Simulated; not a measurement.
# Cs2H2C: a trial structure relaxed

Aim: relax a trial structure of Cs2H2C and see where it ends.

Method: DFT PBE, scalar-relativistic, plane waves, PAW.

## 1. The structure to begin with

Symmetry: P3m1, No. 156, trigonal system. The conventional cell has a = 4.870 Å, b = 4.870 Å, c = 22.000 Å, α = 90.00°, β = 90.00°, γ = 120.00°. Cs (site symmetry 3m) is surrounded by 4 H at 2.68 to 3.10 Å. Around Cs (site symmetry 3m) lie 3 H at 3.30 Å and 3 C at 3.43 Å. H (site symmetry 3m) has 3 Cs at 3.10 Å in its first shell of neighbours. H (site symmetry 3m) is surrounded by 4 Cs at 2.68 to 3.30 Å. C (site symmetry 3m) has 3 Cs at 3.43 Å in its first shell of neighbours.

As a file:

```cif
data_structure
_symmetry_space_group_name_H-M 'P 1'
_symmetry_Int_Tables_number 1
_cell_length_a 4.8697
_cell_length_b 4.8697
_cell_length_c 22.0000
_cell_angle_alpha 90.000
_cell_angle_beta 90.000
_cell_angle_gamma 120.000
_cell_volume 451.81
loop_
_atom_site_label
_atom_site_type_symbol
_atom_site_fract_x
_atom_site_fract_y
_atom_site_fract_z
_atom_site_occupancy
Cs1 Cs 0.33333 0.66667 0.38515 1
Cs2 Cs 0.66667 0.33333 0.58553 1
H1 H 0.00000 0.00000 0.32551 1
H2 H 0.33333 0.66667 0.50681 1
C1 C 0.00000 0.00000 0.67449 1
```

The cell is invented: Its size is a rough estimate.

Only a and b are periodic; c spans vacuum, so the box's volume, pressure and space group aren't properties of the sheet.

## 2. The guess as it stands, on a coarse mesh

The input, input.yaml:

```yaml
crystal:
  lattice:
    - [4.86967658, 0.0, 0.0]
    - [-2.43483829, 4.21726362, 0.0]
    - [0.0, 0.0, 22.0]
  atoms:
    - { symbol: Cs, position: [0.33333333, 0.66666667, 0.38515094] }
    - { symbol: Cs, position: [0.66666667, 0.33333333, 0.58553262] }
    - { symbol: H, position: [0.0, 0.0, 0.32551353] }
    - { symbol: H, position: [0.33333333, 0.66666667, 0.50681124] }
    - { symbol: C, position: [0.0, 0.0, 0.67448647] }
  periodic: [true, true, false]
basis:
  ecutwfc: 420
kpoints:
  mp_grid: { grid: [6, 6, 1] }
hamiltonian:
  xc: pbe
scf:
  occupations: { method: gaussian, width: 0.1 }
  lower_state_search: "off"
output:
  forces: true
  stress: true
  eigenvalues: true
```

On the command line:

```sh
> dft run input.yaml --threads 1 --pin off --max-ram 2560MiB --backend cpu --events-out ev --progress --plain --runs-dir out
```

The program printed, shortened:

```text
[...]
SCF converged after 30 iterations
Free energy (F): -11615.795773 eV
[...]
E sigma→0 (E₀):  -11615.746981 eV
Entropy (-TS):   -0.097585 eV (-19.517 meV/atom)
Fermi energy:    -5.592032 eV
[...]
--- Forces (eV/Å), atoms counted from 1 ---
  atom   1  Cs    -0.00000000     0.00000000    -0.70728510
  atom   2  Cs    -0.00000000     0.00000000    -0.02946454
  atom   3  H     -0.00000000     0.00000000     0.38943609
  atom   4  H     -0.00000000     0.00000000     0.52135331
  atom   5  C      0.00000000    -0.00000000    -0.17403677
[...]
--- 2D stress c σ (N/m, compression-positive) ---
       -0.811060      -0.000000      -0.000000
       -0.000000      -0.811060       0.000000
        0.000000       0.000000       0.000000
  P = ½ c Tr σ = -0.8111 N/m
--- Band table (eV; the first three rows and the last of 7) ---
  k-point 0: bands = ["-26.8797", "-26.6345", "-14.3208", "-13.5651", "-13.5651", "-13.4924", "-13.3649", "-13.3649", "-13.2746", "-6.5549", "-5.9992", "-5.5714", "-5.4394", "-5.4394", "-2.1043", "-1.5474", "-0.7742"]
[...]
```

Run time: 44 s. Hardware: 1 thread of Arm Neoverse N1, shared host; peak memory 0.67 GiB.

From the probe: largest force 0.71 eV/Å, gap on this mesh none (metal). A guess like this is first relaxed loosely on the coarse mesh.

## 3. Spin check on a coarse mesh

input.yaml: that of step 2 with these lines changed.

```diff
@@ -10,3 +10,3 @@
     - { symbol: H, position: [0.33333333, 0.66666667, 0.50681124] }
-    - { symbol: C, position: [0.0, 0.0, 0.67448647] }
+    - { symbol: C, position: [0.0, 0.0, 0.67448647], spin: 1.0 }
   periodic: [true, true, false]
@@ -25 +25,4 @@
   eigenvalues: true
+  populations: true
+magnetization:
+  spin_polarized: true
```

On the command line:

```sh
> dft run input.yaml --threads 1 --pin off --max-ram 2560MiB --backend cpu --events-out ev --progress --plain --runs-dir out
```

The program printed, shortened:

```text
[...]
SCF converged after 42 iterations
an eigenvalue changed by more than its tolerance at an iteration that met the thresholds in force, so the SCF went on 2 times, its first undamped step at iteration 39: the last check found none over its tolerance
Magnetization: 2.0000 μB (13.0000 up, 11.0000 down)
Absolute magnetization: 2.9939 μB (∫|ρ↑−ρ↓|, with the PAW one-centre terms)
[...]
  P = ½ c Tr σ = -0.3200 N/m
--- Band table (eV; the first three rows and the last of 14) ---
[... band rows left out ...]
[...]
  ° read free of the cell's end (the report's vacuum.weakly_bound_levels)
--- Löwdin populations: 5 sites ---
  site symbol       q [e]    m [muB]
     0     Cs      8.3035     0.0145
     1     Cs      8.2337     0.0318
     2      H      1.4193    -0.3433
     3      H      1.5338    -0.1608
     4      C      4.3831     2.4367
  spilling = 0.005277 (of n_electrons = 24.000000)
```

It took 2.6 min on 1 thread of Arm Neoverse N1, shared host; peak memory 0.86 GiB.

By site:

```
atom  moment in the atom's sphere (μB)  Löwdin electrons
 Cs1                             -0.02              8.30
 Cs2                              0.04              8.23
  H3                             -0.30              1.42
  H4                             -0.13              1.53
  C5                              2.11              4.38
```

The same cell is solved with trial moments on C. The largest site moment that stays is 2.11 μB and the cell's total 2.00 μB. The workflow keeps spin only above 0.25 μB on a site, so spin is kept from here on.

## 4. Rough relaxation on the coarse mesh

input.yaml: that of step 3 with these lines changed.

```diff
@@ -28 +28,6 @@
   spin_polarized: true
+relax:
+  adjacent_minimum: "off"
+  f_tol: 0.04
+  max_steps: 70
+  cell: { stress_2d_tol: 0.16 }
```

On the command line:

```sh
> dft run input.yaml --threads 1 --pin off --max-ram 2560MiB --backend cpu --events-out ev --progress --plain --runs-dir out
```

The program printed:

```text
Warning: crystal.periodic: the lattice vector that does not repeat stood 0.000° off the slab's normal, 22.000 Å along it as the deck builds it. The run solves the slab on a vector along the normal, 39.155 Å long, with every atom where it was (on the deck's vector they left 14.32 Å outside them, and the widest stretch free of ions among them is 2.68 Å). A fractional position that the run reports is one of the run's cell, which starts as this one, and not of the deck's: it goes into a deck with that cell's vectors. The slab on that cell runs as it stands in a deck that lists each atom with its symbol and moment, types crystal.periodic and leaves out crystal.checkpoint, crystal.saddle_side, crystal.structure_sha256, crystal.space_group, crystal.setting, crystal.reduce_to_primitive, crystal.supercell, crystal.defects and each atom's wyckoff. Where those keys changed the vectors of the plane, lay the indices of each lattice_plane and lattice_line anew on these rows. Along the normal they count this vector already. An outside_sphere can name other atoms there (type this run's as sites). In the order of the run's atom list the slab is: crystal.lattice: [[4.86967658, 0.0, 0.0], [-2.43483829, 4.21726362, 0.0], [0.0, -0.0, 39.15480936]]; position: [0.33333333, 0.66666667, 0.2164056170493381]; position: [0.6666666699999999, 0.33333333, 0.3289945181845216]; position: [0.0, 0.0, 0.18289701257786942]; position: [0.33333333, 0.66666667, 0.2847631609564296]; position: [0.0, 0.0, 0.37897521613676927];
Warning: RAYON_NUM_THREADS=1 ignored (pool sized by the plan → 1); use --threads N
crystal.periodic: the lattice vector that does not repeat stood 0.000° off the slab's normal, 22.000 Å along it as the deck builds it. The run solves the slab on a vector along the normal, 39.155 Å long, with every atom where it was (on the deck's vector they left 14.32 Å outside them, and the widest stretch free of ions among them is 2.68 Å). A fractional position that the run reports is one of the run's cell, which starts as this one, and not of the deck's: it goes into a deck with that cell's vectors. The slab on that cell runs as it stands in a deck that lists each atom with its symbol and moment, types crystal.periodic and leaves out crystal.checkpoint, crystal.saddle_side, crystal.structure_sha256, crystal.space_group, crystal.setting, crystal.reduce_to_primitive, crystal.supercell, crystal.defects and each atom's wyckoff. Where those keys changed the vectors of the plane, lay the indices of each lattice_plane and lattice_line anew on these rows. Along the normal they count this vector already. An outside_sphere can name other atoms there (type this run's as sites). In the order of the run's atom list the slab is: crystal.lattice: [[4.86967658, 0.0, 0.0], [-2.43483829, 4.21726362, 0.0], [0.0, -0.0, 39.15480936]]; position: [0.33333333, 0.66666667, 0.2164056170493381]; position: [0.6666666699999999, 0.33333333, 0.3289945181845216]; position: [0.0, 0.0, 0.18289701257786942]; position: [0.33333333, 0.66666667, 0.2847631609564296]; position: [0.0, 0.0, 0.37897521613676927];
Engine: dft, aarch64-unknown-linux-gnu
Pseudopotentials: kind: paw
Pseudopotential: Cs, paw, valence charge 9, recommended cutoff 420 eV (normal), Cs.paw
Pseudopotential: H, paw, valence charge 1, recommended cutoff 420 eV (normal), H.paw
Pseudopotential: C, paw, valence charge 4, recommended cutoff 420 eV (normal), C.paw
Functional definition: PBE
  parameter kappa = 0.804
  parameter beta = 0.06672455060314922
  exchange = pbe_x(kappa = kappa, mu = beta*pi^2/3)
  correlation = pbe_c(beta = beta)
Crystal: 5 atoms, lattice volume = 804.111 Å³
Basis set: ecut = 420 eV, 15713 PW (Γ), exchange–correlation on 72×72×540 points (8 copies of the dense FFT grid, shifted against one another)
Bands: 18, of which v1, the nominal top of the filled ones, is band 12 counted from 1 (11 counted from 0)
Symmetry: 6 space group operations
Space group: P3m1 (ITA 156), of the structure as read, at distance tolerance 9.3e-5 Å
[... 66 lines left out ...]
[... 69 lines left out ...]
relax step   5: F+E_penalty+E_count = -11617.44131231 eV  Δ(F+E_penalty+E_count) = -1.748e-2 eV  max|allowed force component| = 2.340e-2 eV/Å  Δτ_max = 0.1950 Å  P = +0.281 N/m  Ω = 823.049 Å³  energy of the carried Pulay correction = -1.132e-3 eV  fix = [c, alpha, beta]  reactions: c +0.000 N/m  (16 SCF iters, dr2 threshold 1.10e-7 eV, accepted)
[... 118 lines left out ...]
relax step  10: F+E_penalty+E_count = -11617.54929841 eV  Δ(F+E_penalty+E_count) = -3.619e-2 eV  max|allowed force component| = 1.427e-1 eV/Å  Δτ_max = 0.1910 Å  P = +0.094 N/m  Ω = 913.827 Å³  energy of the carried Pulay correction = -6.213e-3 eV  fix = [c, alpha, beta]  reactions: c +0.000 N/m  (12 SCF iters, dr2 threshold 5.00e-7 eV, accepted)
[... 108 lines left out ...]
relax step  15: F+E_penalty+E_count = -11617.76438909 eV  Δ(F+E_penalty+E_count) = -4.559e-2 eV  max|allowed force component| = 7.092e-2 eV/Å  Δτ_max = 0.1951 Å  P = -0.580 N/m  Ω = 918.597 Å³  energy of the carried Pulay correction = -6.465e-3 eV  fix = [c, alpha, beta]  reactions: c -0.000 N/m  (11 SCF iters, dr2 threshold 5.00e-7 eV, accepted)
[... 62 lines left out ...]
relax step  18: F+E_penalty+E_count = -11617.83563939 eV  Δ(F+E_penalty+E_count) = -3.201e-3 eV  max|allowed force component| = 9.624e-2 eV/Å  Δτ_max = 0.0581 Å  P = +0.224 N/m  Ω = 813.071 Å³  energy of the carried Pulay correction = -5.389e-4 eV  fix = [c, alpha, beta]  reactions: c +0.000 N/m  (11 SCF iters, dr2 threshold 3.00e-7 eV, accepted)
[... 5 lines left out ...]
spin=Collinear: LDOS preconditioning applied to the charge; magnetization (m = ρ↑ − ρ↓) channel mixes plain (no charge-response kernel on spin).
Step cancelled. What follows is not a result of the run: it is the report of the last solve that finished, which converged after 11 SCF iterations.
Magnetization: 2.0000 μB (13.0000 up, 11.0000 down)
Absolute magnetization: 2.7587 μB (∫|ρ↑−ρ↓|, with the PAW one-centre terms)
Spin contamination: 0.3180 ħ² per cell (⟨S²⟩ above its minimum at these occupations)
Per-site moments (μB) at R_I (Å): [(-0.00525470250019602, 1.179620177326079), (0.05702244625417552, 1.2183412246741963), (-0.1169290757458094, 1.179620177326079), (-0.22707602788276934, 1.1726247471386313), (1.7959505664376842, 1.1726247471386313)]
Free energy (F): -11617.835639 eV
Harris-Foulkes:  -11617.835639 eV  (|F-HF|=7.61e-9)
Internal energy: -11617.822909 eV  (E = F + TS)
E sigma→0 (E₀):  -11617.829274 eV
Entropy (-TS):   -0.012730 eV (-2.546 meV/atom)
Fermi energy:    -2.755962 eV
--- Per-component energies (eV) ---
  E_band       = -275.172395
  E_kinetic    = 388.068309
  E_local      = -19837.541635  (includes V_loc(G=0)·N_el)
  E_nonlocal   = 91.742333
  E_hartree    = 9730.158385
  E_xc         = -410.845180
  E_vxc        = -330.417279  (∫ρ·V_xc dr)
  E_paw        = -10231.981913  (= ΣΔE_a)
  E_vpaw       = -47.339766  (= ΣTr[D̂ρ^β])
  E_aug_tail   = -0.002130  (compensation charges beyond the density's cutoff)
  E_ewald      = 8652.578923
  E_smearing   = -0.012730  (= −TS)
  E_closure    = 0.000000  (closes the sum)
  Σ components = -11617.835639   (vs F -11617.835639, Δ=0.00e0)
--- Forces (eV/Å), atoms counted from 1 ---
  atom   1  Cs    -0.00000000     0.00000000    -0.00976381
  atom   2  Cs     0.00000000     0.00000000     0.09623935
  atom   3  H      0.00000000     0.00000000    -0.01185618
  atom   4  H      0.00000000     0.00000000    -0.03584707
  atom   5  C      0.00000000     0.00000000    -0.03877068
  max |Σ_I F_I| component: 1.61e-6 eV/Å
--- 2D stress c σ (N/m, compression-positive) ---
        0.186241       0.000000       0.000000
       -0.000000       0.186241      -0.000000
        0.000000      -0.000000       0.000000
  P = ½ c Tr σ = 0.1862 N/m
--- Band table (eV; the first three rows and the last of 14) ---
  k-point 0 ↑: bands = ["-24.6036", "-23.8359", "-12.6584", "-11.3297", "-11.3297", "-11.1994", "-10.7423", "-10.5149", "-10.5149", "-4.4637", "-3.9632", "-3.9632", "-3.8321", "-3.1633", "-1.7420", "-0.9177", "-0.1982", "0.4850"]
  k-point 1 ↑: bands = ["-24.5966", "-23.8308", "-12.7343", "-11.5519", "-11.3585", "-10.9552", "-10.7366", "-10.6007", "-10.5331", "-4.6316", "-4.2174", "-3.8930", "-3.1603", "-2.9694", "-1.5669", "-0.7001", "-0.0020", "0.6096"]
  k-point 2 ↑: bands = ["-24.5825", "-23.8205", "-12.9000", "-11.6456", "-11.4147", "-10.8689", "-10.7617", "-10.6760", "-10.5689", "-4.8610", "-3.9852", "-3.7612", "-2.9009", "-2.5048", "-0.9949", "-0.0341", "0.6026", "0.7108"]
  k-point 6 ↓: bands = ["-24.5220", "-23.8162", "-11.8452", "-11.5925", "-11.5545", "-10.8348", "-10.7279", "-10.7202", "-8.8144", "-4.7107", "-3.1612", "-1.7120", "-1.3560", "-1.0363", "0.6772", "0.6896", "0.7051", "1.5375"]
  the weakly bound empty levels are not read free of the cell's end (walk_step)
End of that report.
Error: SIGTERM received: cancelled by the caller after 1 completed SCF iterations
```

Run time: 23 min. Hardware: 1 thread of Arm Neoverse N1, shared host.

It was stopped at the time limit.

[end of part 1 of 3]
